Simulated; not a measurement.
# HfO2: the cost of one run

Method: DFT PBE+D3(BJ), scalar-relativistic, plane waves, PAW.

3 further runs of the same task are left out: 1 that didn't finish, 2 set aside as unsound or not needed.

## 1. The system as given

Symmetry: P-3m1, No. 164, trigonal system. Conventional cell: a = 3.109 Å, b = 3.109 Å, c = 22.164 Å, α = 90.00°, β = 90.00°, γ = 120.00°. Around Hf (site symmetry 3m) lie 6 O at 2.14 Å. O (site symmetry 3m) is surrounded by 3 Hf at 2.14 Å.

Structure file:

```xyz
6
Lattice="3.1091 0.0000 0.0000 -1.5546 2.6926 0.0000 0.0000 0.0000 22.1637" Properties=species:S:1:pos:R:3 pbc="T T T"
Hf    0.0000    0.0000    5.6659
O     0.0000    1.7950    6.8318
O     0.0000    1.7950    4.5000
Hf    0.0000    3.5901   10.4978
O     0.0000    1.7950   11.6637
O     0.0000    1.7950    9.3318
```

This is the geometry at the first point of the grid.

## 2. Plan of the scan

Atoms count from 1 in the order of the input.

The upper layer of a bilayer is slid over the lower one; relaxed at each slide: nothing; the origin of the map has O6 above O2; the distance between the facing planes is held at 2.50 Å.

The axes are (1) slide of the upper layer along the first cell vector, from O6 above O2: 6 values from 0.000 to 0.833, periodic; (2) slide of the upper layer along the second cell vector, from O6 above O2: 6 values from 0.000 to 0.833, periodic.

Nothing else is relaxed. Points are written as (first, second).

The two vectors of the plane (Å): (3.109, 0.000, 0.000); (-1.555, 2.693, 0.000).

## 3. Grid point (0/6, 0/6) of the map's two axes

A dipole layer in the vacuum cancels the field that periodic copies would set up if the slab's two faces differ.

input.yaml reads:

```yaml
crystal:
  lattice:
    - [3.1091090363, 0.0, 0.0]
    - [-1.5545545182, 2.6925674086, 0.0]
    - [0.0, 0.0, 22.163667776]
  atoms:
    - { symbol: Hf, position: [0.0, 0.0, 0.2556398608] }
    - { symbol: O, position: [0.3333333333, 0.6666666667, 0.3082447344] }
    - { symbol: O, position: [0.3333333333, 0.6666666667, 0.2030349871] }
    - { symbol: Hf, position: [0.6666666667, 1.3333333333, 0.4736468232] }
    - { symbol: O, position: [0.3333333333, 0.6666666667, 0.5262516969] }
    - { symbol: O, position: [0.3333333333, 0.6666666667, 0.4210419495] }
basis:
  ecutwfc: 420
kpoints:
  mp_grid: { grid: [9, 9, 1] }
hamiltonian:
  xc: pbe
  pseudopotentials: { kind: paw, paw: { folder: soft_1 } }
  dispersion: d3bj
scf:
  occupations: { method: gaussian, width: 0.05 }
output:
  forces: true
  eigenvalues: true
efield:
  axis: 3
  dipole_correction: true
  ramp_width: 0.04
```

The run is started by

```bash
dft run input.yaml --threads 1 --pin off --max-ram 3072MiB --backend cpu --events-out ev --progress --plain --runs-dir out
```

**Question.** How long does this run take on 1 thread of Arm Neoverse V1, shared host, and how much memory does it need?

About 17 s, with a peak of 0.4 GiB.
